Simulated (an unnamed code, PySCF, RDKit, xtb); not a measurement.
# Isomers of C6H6FNO, a sample narrowed down, part 2 of 2

A sample of isomers of C6H6FNO is drawn. Aim: find which of them has the lowest free energy at 298.15 K, then its properties. The sample is small against all isomers, and the most stable one of this formula need not be in it.

xtb, the unnamed code and PySCF; isolated molecules. The steps go on from the part before.

## (11) c959a at CCSD(T)/def2-SVP

input.yaml

```yaml
crystal:
  periodic: [false, false, false]
  atoms:
    - symbol: C
      position_ang: [-1.870372, 0.151309, -0.250419]
    - symbol: C
      position_ang: [-1.091948, -0.409305, -1.268348]
    - symbol: C
      position_ang: [0.274385, -0.588859, -1.060838]
    - symbol: C
      position_ang: [0.881184, -0.232839, 0.141209]
    - symbol: C
      position_ang: [0.107405, 0.335684, 1.156374]
    - symbol: C
      position_ang: [-1.263996, 0.539701, 0.965450]
    - symbol: F
      position_ang: [1.019158, -1.127221, -2.044489]
    - symbol: N
      position_ang: [-3.275498, 0.407840, -0.342775]
    - symbol: O
      position_ang: [-2.020566, 1.118662, 1.922519]
    - symbol: H
      position_ang: [-3.829457, -0.400094, -0.051061]
    - symbol: H
      position_ang: [-3.564632, 0.649544, -1.288926]
    - symbol: H
      position_ang: [-1.538364, -0.714864, -2.217278]
    - symbol: H
      position_ang: [1.953493, -0.393953, 0.267496]
    - symbol: H
      position_ang: [0.559017, 0.643526, 2.101332]
    - symbol: H
      position_ang: [-2.886232, 1.275075, 1.493778]
basis:
  gaussian:
    orbitals: def2-SVP
correlation:
  method: ccsd_t
  frozen_orbitals: {C: 1, O: 1, H: 0, "N": 1, F: 1}
```

The run is started by

```sh
$ dft run input.yaml --threads 4 --pin off --max-ram 7830MiB --events-out events.jsonl --progress --plain --runs-dir runs
```

Standard output, cut to the lines that bear on the results:

```text
Warning: RAYON_NUM_THREADS=4 ignored (pool sized by the plan → 4); use --threads N
Functional definition: HF
  name "HF"
[...]
1590 factors; integrals over basis functions are off by at most 1.5e-3 eV
[...]
mean field -12492.51975536 eV, -459.0916332754 hartree, gradient 9.7e-6 eV, S^2 0.000000; 0 other end points of the search recorded, 0 dependent functions left out; unrestricted orbitals would lower it
9 core orbitals not correlated: weight in the atoms' cores, before any rotation towards them, 1.000 or more for the frozen orbitals, at most 0.000 for the correlated occupied ones
reference -12492.51975536 eV, -459.0916332754 hartree; 24, 24 occupied and 123, 123 virtual orbitals, 1590 factors
second order -35.69176821 eV of doubles, -0.00000000 eV of singles
cycle   1  -35.69125033 eV  change    5.2e-4 eV  update   1.4e-1
[...]
cycle   9  -36.80639977 eV  change    9.0e-6 eV  update   4.2e-5
perturbative correction -1.37028308 eV, -0.0503569743 hartree
Total energy: -12530.69643820 eV, -460.4946004928 hartree
```

Wall time 67 s (4 threads of Arm Neoverse V1, shared host); peak memory 1.8 GiB.

For c981a, c959a, c270a, c414c the log finds that unrestricted Hartree-Fock orbitals lie lower, a sign to watch the closed-shell reference there.

## (12) Putting it together

Energies in kcal/mol from c981a; G adds the thermal terms to the CCSD(T)/def2-SVP + MP2/def2-TZVPP - MP2/def2-SVP energy. The columns left of the relaxed level are at the tight-binding geometries.

| label | SMILES | spin | GFN2-xTB | HF/STO-3G | r2SCAN-D4/def2-SVP | B3LYP/def2-SVP | HF/def2-SVP | MP2/def2-SVP | CCSD(T)/def2-SVP + MP2/def2-TZVPP - MP2/def2-SVP | G | share at equilibrium | T1 |
| --- | --- | --- | --- | --- | --- | --- | --- | --- | --- | --- | --- | --- |
| c981a | Nc1c(O)cccc1F | singlet | 0.0 | 0.0 | 0.0 | 0.0 | 0.0 | 0.0 | 0.0 | 0.0 | 63.2 % | 0.012 |
| c959a | Nc1cc(F)ccc1O | singlet | 1.0 | -1.1 | 1.8 | 0.7 | 0.1 | -0.3 | 0.3 | 0.3 | 36.8 % | 0.012 |
| c270a | FCOc1ccncc1 | singlet | 1.7 | -3.8 | 13.7 | 10.0 | 4.2 | 10.4 | 10.1 | 9.9 | < 0.1 % | 0.013 |
| c414c | FCOc1cccnc1 | singlet | 3.2 | -2.3 | 15.7 | 11.8 | 7.1 | 11.8 | 12.2 | 11.9 | < 0.1 % | 0.012 |

Lowest found: c981a, `Nc1c(O)cccc1F`, a singlet. Bond lengths: C1–C2 1.413 Å, C2–C3 1.396 Å, C3–C4 1.400 Å, C4–C5 1.396 Å, C1–C6 1.401 Å, C5–C6 1.391 Å, C6–F7 1.352 Å, C1–N8 1.384 Å, C2–O9 1.367 Å, N8–H10 1.013 Å, N8–H11 1.013 Å, O9–H12 0.965 Å, C3–H13 1.094 Å, C4–H14 1.092 Å, C5–H15 1.091 Å. Some angles: C1–C2–C3 120.9°, C1–C2–O9 115.3°, C3–C2–O9 123.8°, C2–C1–C6 116.7°, C2–C1–N8 121.2°, C6–C1–N8 122.0°, C2–C3–C4 120.5°, C3–C4–C5 119.8°, C4–C5–C6 118.7°, C1–C6–C5 123.3°.

```xyz
15

C    -1.5897    0.5145   -0.6744
C    -0.4135   -0.2688   -0.6986
C     0.1543   -0.7476    0.4838
C    -0.4332   -0.4578    1.7215
C    -1.5995    0.3082    1.7744
C    -2.1478    0.7748    0.5844
F    -3.2843    1.5074    0.6063
N    -2.1251    1.0402   -1.8377
O     0.0949   -0.5207   -1.9423
H    -3.1020    1.3039   -1.7856
H    -1.8631    0.5545   -2.6876
H     0.8812   -1.0754   -1.8643
H     1.0653   -1.3518    0.4317
H     0.0191   -0.8337    2.6413
H    -2.0937    0.5524    2.7162
```

## (13) Density, orbitals and dipole (PBE0/def2-SVPD)

input.yaml

```yaml
crystal:
  periodic: [false, false, false]
  atoms:
    - symbol: C
      position_ang: [-1.589651, 0.514502, -0.674399]
    - symbol: C
      position_ang: [-0.413512, -0.268837, -0.698589]
    - symbol: C
      position_ang: [0.154297, -0.747552, 0.483842]
    - symbol: C
      position_ang: [-0.433167, -0.457845, 1.721524]
    - symbol: C
      position_ang: [-1.599528, 0.308206, 1.774438]
    - symbol: C
      position_ang: [-2.147789, 0.774824, 0.584384]
    - symbol: F
      position_ang: [-3.284304, 1.507379, 0.606292]
    - symbol: "N"
      position_ang: [-2.125124, 1.040244, -1.837659]
    - symbol: O
      position_ang: [0.094946, -0.520747, -1.942344]
    - symbol: H
      position_ang: [-3.102042, 1.303940, -1.785608]
    - symbol: H
      position_ang: [-1.863079, 0.554451, -2.687632]
    - symbol: H
      position_ang: [0.881249, -1.075422, -1.864337]
    - symbol: H
      position_ang: [1.065252, -1.351849, 0.431683]
    - symbol: H
      position_ang: [0.019081, -0.833741, 2.641282]
    - symbol: H
      position_ang: [-2.093743, 0.552391, 2.716234]
basis:
  gaussian:
    orbitals: def2-SVPD
hamiltonian:
  xc: {name: PBE0}
output: {forces: true, orbitals: {seedname: orbitals}}
```

The run is started by

```sh
$ dft run input.yaml --threads 4 --pin off --max-ram 7830MiB --events-out events.jsonl --progress --plain --runs-dir runs
```

Standard output, cut to the lines that bear on the results:

```text
Warning: RAYON_NUM_THREADS=4 ignored (pool sized by the plan → 4); use --threads N
Functional definition: PBE0
  name "PBE0"
[...]
1943 factors; their error is unknown
[...]
mean field -12551.41029876 eV, -461.2558208280 hartree, gradient 1.8e-5 eV, S^2 0.000000; 0 other end points of the search recorded, 0 dependent functions left out
[...]
reference -12551.41033806 eV, -461.2558222722 hartree; 33, 33 occupied and 201, 201 virtual orbitals, 1943 factors
[...]
Atom 10 at    -1.863079     0.554451    -2.687632 Å, force    -0.039137     0.084031     0.103813 eV/Å
Atom 11 at     0.881249    -1.075422    -1.864337 Å, force    -0.206363     0.153128    -0.066979 eV/Å
Atom 12 at     1.065252    -1.351849     0.431683 Å, force    -0.041657     0.026473     0.019610 eV/Å
Atom 13 at     0.019081    -0.833741     2.641282 Å, force    -0.028180     0.021408    -0.049043 eV/Å
Atom 14 at    -2.093743     0.552391     2.716234 Å, force     0.036434    -0.021017    -0.029284 eV/Å
Dipole moment:     0.245034    -0.371637    -0.165793 e Å
```

Run time: 8.1 s. Hardware: 4 threads of Arm Neoverse V1, shared host; peak memory 0.85 GiB.

## (14) Electronic excitations (TD-PBE0/def2-SVPD)

An in-house driver calls PySCF's response routines at TD-PBE0/def2-SVPD; it has no typed input.

Standard output:

```text
coarse grid: 13472 points
cycle   1  E = -461.0991069567  dE =  1.557e+00  |g| = 6.721e-01  |ddm| = 9.212e+00
cycle   2  E = -461.0275936849  dE =  7.151e-02  |g| = 9.200e-01  |ddm| = 3.145e+00
cycle   3  E = -461.1870586018  dE = -1.595e-01  |g| = 1.097e-01  |ddm| = 1.715e+00
cycle   4  E = -461.1896633963  dE = -2.605e-03  |g| = 3.722e-02  |ddm| = 4.298e-01
cycle   5  E = -461.1899933784  dE = -3.300e-04  |g| = 1.156e-02  |ddm| = 1.325e-01
cycle   6  E = -461.1900225938  dE = -2.922e-05  |g| = 4.664e-03  |ddm| = 4.003e-02
cycle   7  E = -461.1900283537  dE = -5.760e-06  |g| = 8.145e-04  |ddm| = 1.459e-02
final grid: 133288 points
cycle   8  E = -461.2558430733  dE = -3.438e-05  |g| = 9.734e-03  |ddm| = 2.059e-01
cycle   9  E = -461.2558191485  dE =  2.392e-05  |g| = 1.479e-02  |ddm| = 5.608e-02
cycle  10  E = -461.2558634283  dE = -4.428e-05  |g| = 1.258e-03  |ddm| = 2.974e-02
cycle  11  E = -461.2558637623  dE = -3.340e-07  |g| = 2.787e-04  |ddm| = 3.240e-03
cycle  12  E = -461.2558637746  dE = -1.226e-08  |g| = 1.672e-04  |ddm| = 1.328e-03
cycle  13  E = -461.2558637821  dE = -7.503e-09  |g| = 2.820e-05  |ddm| = 4.017e-04
cycle  14  E = -461.2558637823  dE = -1.821e-10  |g| = 1.112e-05  |ddm| = 1.119e-04
converged SCF energy = -461.2558637823

Static polarisability (au): isotropic 84.636, principal 49.735 96.822 107.350

Singlet excitations
state   eV       nm        f      main configurations
  1   4.9089    252.6   0.03228   H->L 0.68, H-1->L+1 0.18, H->L+1 0.10
  2   5.1512    240.7   0.00324   H->L+2 0.93
  3   5.4788    226.3   0.12948   H->L+1 0.71, H-1->L 0.13, H->L 0.11
  4   5.7243    216.6   0.00037   H->L+3 0.89
  5   6.0332    205.5   0.00202   H-1->L+2 0.84
  6   6.2126    199.6   0.00503   H->L+4 0.92
  7   6.3974    193.8   0.29470   H-1->L 0.57, H-1->L+1 0.16, H->L+1 0.12
  8   6.5261    190.0   0.52749   H-1->L+1 0.58, H-1->L 0.22, H->L 0.12

Triplet excitations (Tamm-Dancoff, eV): 3.7309 4.0383 4.4819
```

The roots found:

| excited state | energy (eV) | strength |
| --- | --- | --- |
| 1 | 4.909 | 0.0323 |
| 2 | 5.151 | 0.0032 |
| 3 | 5.479 | 0.1295 |
| 4 | 5.724 | 0.0004 |
| 5 | 6.033 | 0.0020 |
| 6 | 6.213 | 0.0050 |
| 7 | 6.397 | 0.2947 |
| 8 | 6.526 | 0.5275 |

## (15) NMR shieldings (GIAO PBE0/pcSseg-1)

An in-house driver calls PySCF's response routines at GIAO PBE0/pcSseg-1; it has no typed input.

Standard output:

```text
coarse grid: 13472 points
cycle   1  E = -461.3467022124  dE =  1.644e+00  |g| = 7.162e-01  |ddm| = 3.946e+00
cycle   2  E = -461.2768345854  dE =  6.987e-02  |g| = 9.647e-01  |ddm| = 1.485e+00
cycle   3  E = -461.4400582531  dE = -1.632e-01  |g| = 1.154e-01  |ddm| = 9.068e-01
cycle   4  E = -461.4429393006  dE = -2.881e-03  |g| = 3.701e-02  |ddm| = 1.412e-01
cycle   5  E = -461.4432451661  dE = -3.059e-04  |g| = 1.328e-02  |ddm| = 4.649e-02
cycle   6  E = -461.4432851067  dE = -3.994e-05  |g| = 4.451e-03  |ddm| = 1.570e-02
cycle   7  E = -461.4432900408  dE = -4.934e-06  |g| = 9.723e-04  |ddm| = 5.010e-03
final grid: 133288 points
cycle   8  E = -461.5097415862  dE = -3.449e-05  |g| = 1.016e-02  |ddm| = 4.638e-02
cycle   9  E = -461.5097178404  dE =  2.375e-05  |g| = 1.528e-02  |ddm| = 2.205e-02
cycle  10  E = -461.5097628563  dE = -4.502e-05  |g| = 1.382e-03  |ddm| = 1.382e-02
cycle  11  E = -461.5097632354  dE = -3.791e-07  |g| = 3.047e-04  |ddm| = 1.507e-03
cycle  12  E = -461.5097632496  dE = -1.425e-08  |g| = 1.871e-04  |ddm| = 4.614e-04
cycle  13  E = -461.5097632588  dE = -9.230e-09  |g| = 2.380e-05  |ddm| = 1.938e-04
cycle  14  E = -461.5097632590  dE = -1.099e-10  |g| = 1.149e-05  |ddm| = 3.077e-05
converged SCF energy = -461.5097632590

GIAO shielding tensors (ppm)
atom      isotropic    diamagn.    paramagn.     s11        s22        s33       span
  0 C       54.897     253.508    -198.611      4.662     14.552    145.477    140.816
  1 C       34.616     252.890    -218.274    -37.635     22.635    118.848    156.483
  2 C       71.794     257.563    -185.770    -11.711     70.464    156.627    168.339
  3 C       64.460     254.746    -190.286    -35.124     53.300    175.203    210.327
  4 C       70.715     257.950    -187.235    -12.430     59.014    165.559    177.989
  5 C       25.065     251.849    -226.784    -39.115     30.388     83.922    123.037
  6 F      320.599     475.984    -155.385    255.396    301.270    405.132    149.736
  7 N      209.962     309.867     -99.905    184.617    217.386    227.882     43.265
  8 O      227.691     390.522    -162.831    185.969    243.485    253.619     67.650
  9 H       28.010      28.504      -0.494     19.669     27.894     36.468     16.799
 10 H       27.873      30.471      -2.598     19.308     28.186     36.124     16.817
 11 H       27.530      33.153      -5.623     19.204     25.618     37.768     18.564
 12 H       24.912      32.756      -7.844     21.309     25.677     27.750      6.441
 13 H       24.703      30.628      -5.925     21.143     26.363     26.602      5.458
 14 H       24.476      28.573      -4.096     21.071     25.447     26.910      5.839
```

Isotropic shieldings, averaged over atoms that the bond graph makes equivalent (absolute, not shifts):

| atoms | shielding (ppm) |
| --- | --- |
| C1 | 54.9 |
| C2 | 34.6 |
| C3 | 71.8 |
| C4 | 64.5 |
| C5 | 70.7 |
| C6 | 25.1 |
| F7 | 320.6 |
| N8 | 210.0 |
| O9 | 227.7 |
| H10, H11 | 27.94 |
| H12 | 27.53 |
| H13 | 24.91 |
| H14 | 24.70 |
| H15 | 24.48 |

## (16) The cation at the same geometry (PBE0/def2-SVPD)

input.yaml

```yaml
crystal:
  periodic: [false, false, false]
  atoms:
    - {symbol: C, position_ang: [-1.589651, 0.514502, -0.674399]}
    - {symbol: C, position_ang: [-0.413512, -0.268837, -0.698589]}
    - {symbol: C, position_ang: [0.154297, -0.747552, 0.483842]}
    - {symbol: C, position_ang: [-0.433167, -0.457845, 1.721524]}
    - {symbol: C, position_ang: [-1.599528, 0.308206, 1.774438]}
    - {symbol: C, position_ang: [-2.147789, 0.774824, 0.584384]}
    - {symbol: F, position_ang: [-3.284304, 1.507379, 0.606292]}
    - {symbol: "N", position_ang: [-2.125124, 1.040244, -1.837659]}
    - {symbol: O, position_ang: [0.094946, -0.520747, -1.942344]}
    - {symbol: H, position_ang: [-3.102042, 1.303940, -1.785608]}
    - {symbol: H, position_ang: [-1.863079, 0.554451, -2.687632]}
    - {symbol: H, position_ang: [0.881249, -1.075422, -1.864337]}
    - {symbol: H, position_ang: [1.065252, -1.351849, 0.431683]}
    - {symbol: H, position_ang: [0.019081, -0.833741, 2.641282]}
    - {symbol: H, position_ang: [-2.093743, 0.552391, 2.716234]}
basis:
  gaussian:
    orbitals: def2-SVPD
total_charge: 1
magnetization:
  spin_polarized: true
  initial_magnetization: 1
hamiltonian:
  xc: pbe0
```

The run is started by

```sh
$ dft run input.yaml --threads 4 --pin off --max-ram 7830MiB --events-out events.jsonl --progress --plain --runs-dir runs
```

Standard output, cut to the lines that bear on the results:

```text
Warning: RAYON_NUM_THREADS=4 ignored (pool sized by the plan → 4); use --threads N
Functional definition: PBE0
  name "PBE0"
[...]
1943 factors; their error is unknown
[...]
mean field -12543.64058393 eV, -460.9702890744 hartree, gradient 2.7e-5 eV, S^2 0.768614; 2 other end points of the search recorded, 0 dependent functions left out
reference -12543.64062551 eV, -460.9702906025 hartree; 33, 32 occupied and 201, 202 virtual orbitals, 1943 factors
Total energy: -12543.64062551 eV, -460.9702906025 hartree
```

It took 14 s on 4 threads of Arm Neoverse V1, shared host; peak memory 1 GiB.

Difference from the parent: 7.77 eV.

## (17) The anion at the same geometry (PBE0/def2-SVPD)

input.yaml

```yaml
crystal:
  periodic: [false, false, false]
  atoms:
    - symbol: C
      position_ang: [-1.589651, 0.514502, -0.674399]
    - symbol: C
      position_ang: [-0.413512, -0.268837, -0.698589]
    - symbol: C
      position_ang: [0.154297, -0.747552, 0.483842]
    - symbol: C
      position_ang: [-0.433167, -0.457845, 1.721524]
    - symbol: C
      position_ang: [-1.599528, 0.308206, 1.774438]
    - symbol: C
      position_ang: [-2.147789, 0.774824, 0.584384]
    - symbol: F
      position_ang: [-3.284304, 1.507379, 0.606292]
    - symbol: "N"
      position_ang: [-2.125124, 1.040244, -1.837659]
    - symbol: O
      position_ang: [0.094946, -0.520747, -1.942344]
    - symbol: H
      position_ang: [-3.102042, 1.303940, -1.785608]
    - symbol: H
      position_ang: [-1.863079, 0.554451, -2.687632]
    - symbol: H
      position_ang: [0.881249, -1.075422, -1.864337]
    - symbol: H
      position_ang: [1.065252, -1.351849, 0.431683]
    - symbol: H
      position_ang: [0.019081, -0.833741, 2.641282]
    - symbol: H
      position_ang: [-2.093743, 0.552391, 2.716234]
basis:
  gaussian:
    orbitals: def2-SVPD
total_charge: -1
magnetization:
  spin_polarized: true
  initial_magnetization: 1
hamiltonian:
  xc: pbe0
scf:
  lower_state_search: "off"
```

The run is started by

```sh
$ dft run input.yaml --threads 4 --pin off --max-ram 7830MiB --events-out events.jsonl --progress --plain --runs-dir runs
```

Standard output, cut to the lines that bear on the results:

```text
Warning: RAYON_NUM_THREADS=4 ignored (pool sized by the plan → 4); use --threads N
Functional definition: PBE0
  name "PBE0"
[...]
1943 factors; their error is unknown
[...]
mean field -12550.01377771 eV, -461.2044996258 hartree, gradient 7.1e-6 eV, S^2 0.750533; 0 other end points of the search recorded, 0 dependent functions left out
reference -12550.01381854 eV, -461.2045011266 hartree; 34, 33 occupied and 200, 201 virtual orbitals, 1943 factors
Total energy: -12550.01381854 eV, -461.2045011266 hartree
Checks for a lower state left out: stability, starts, cluster_reference, orbital_swaps, neighbouring_geometries, increment
```

Wall time 12 s (4 threads of Arm Neoverse V1, shared host); peak memory 0.96 GiB.

Parent less the species with the added electron: -1.40 eV. The extra electron isn't bound at this geometry, so the number measures the basis, not the molecule.

## (18) The triplet at the same geometry (PBE0/def2-SVPD)

input.yaml

```yaml
crystal:
  periodic: [false, false, false]
  atoms:
    - {symbol: C, position_ang: [-1.589651, 0.514502, -0.674399]}
    - {symbol: C, position_ang: [-0.413512, -0.268837, -0.698589]}
    - {symbol: C, position_ang: [0.154297, -0.747552, 0.483842]}
    - {symbol: C, position_ang: [-0.433167, -0.457845, 1.721524]}
    - {symbol: C, position_ang: [-1.599528, 0.308206, 1.774438]}
    - {symbol: C, position_ang: [-2.147789, 0.774824, 0.584384]}
    - {symbol: F, position_ang: [-3.284304, 1.507379, 0.606292]}
    - {symbol: N, position_ang: [-2.125124, 1.040244, -1.837659]}
    - {symbol: O, position_ang: [0.094946, -0.520747, -1.942344]}
    - {symbol: H, position_ang: [-3.102042, 1.303940, -1.785608]}
    - {symbol: H, position_ang: [-1.863079, 0.554451, -2.687632]}
    - {symbol: H, position_ang: [0.881249, -1.075422, -1.864337]}
    - {symbol: H, position_ang: [1.065252, -1.351849, 0.431683]}
    - {symbol: H, position_ang: [0.019081, -0.833741, 2.641282]}
    - {symbol: H, position_ang: [-2.093743, 0.552391, 2.716234]}
basis:
  gaussian:
    orbitals: def2-SVPD
magnetization:
  spin_polarized: true
  initial_magnetization: 2
hamiltonian:
  xc: {name: PBE0}
```

The run is started by

```sh
$ dft run input.yaml --threads 4 --pin off --max-ram 7830MiB --events-out events.jsonl --progress --plain --runs-dir runs
```

Standard output, cut to the lines that bear on the results:

```text
Warning: RAYON_NUM_THREADS=4 ignored (pool sized by the plan → 4); use --threads N
Functional definition: PBE0
  name "PBE0"
[...]
1943 factors; their error is unknown
[...]
mean field -12547.60886453 eV, -461.1161206967 hartree, gradient 1.2e-5 eV, S^2 2.041582; 2 other end points of the search recorded, 0 dependent functions left out
reference -12547.60890452 eV, -461.1161221665 hartree; 34, 32 occupied and 200, 202 virtual orbitals, 1943 factors
Total energy: -12547.60890452 eV, -461.1161221665 hartree
```

Wall time 48 s (4 threads of Arm Neoverse V1, shared host); peak memory 1.5 GiB.

It lies 3.80 eV above the singlet.

## (19) Summary of results

The summary covers parts 1 to 2.

| quantity | value |
| --- | --- |
| lowest structure found | Nc1c(O)cccc1F, singlet |
| next finalist | Nc1cc(F)ccc1O, singlet, 0.3 kcal/mol higher in G |
| share at equilibrium, among the finalists | 63.2 % |
| funnel | 29 starts, 29 minima at GFN2-xTB, 18 screening runs, 4 relaxed, 4 ranked |
| dipole moment (PBE0/def2-SVPD) | 2.28 D |
| HOMO energy (PBE0/def2-SVPD) | -5.94 eV |
| LUMO energy (PBE0/def2-SVPD) | 0.02 eV |
| HOMO–LUMO gap (PBE0/def2-SVPD) | 5.96 eV |
| lowest excitation (TD-PBE0/def2-SVPD) | 4.91 eV (f = 0.032) |
| strongest of the states computed, same level | 6.53 eV (f = 0.527) |
| lowest triplet excitation, same level, Tamm-Dancoff | 3.73 eV |
| vertical ionisation energy | 7.77 eV |
| vertical electron affinity | -1.40 eV (unbound: the value depends on the basis) |
| vertical triplet less singlet | +3.80 eV |

What this shows: The search ends on `Nc1c(O)cccc1F`. Its margin of 0.3 kcal/mol is inside the likely error of CCSD(T)/def2-SVP + MP2/def2-TZVPP - MP2/def2-SVP with harmonic terms (about 1.5 kcal/mol), so the order of the first two is not settled. GFN2-xTB, r2SCAN-D4/def2-SVP, B3LYP/def2-SVP and HF/def2-SVP already put its bonding pattern lowest among the structures in one piece; HF/STO-3G favours the singlet N#C[C@@H]1C=CO[C@@H](F)C1 (c093b, not a finalist); MP2/def2-SVP favours the singlet Nc1cc(F)ccc1O. 2 minima inside the window were never screened. Lowest found is not proven lowest: the search is finite, and each finalist counts with one conformer. Only 14 drawn patterns were tried, so whole families of isomers are missing, and the result ranks this sample alone. The lowest isomer need not be the one that is made and kept in a bottle, which depends on barriers.
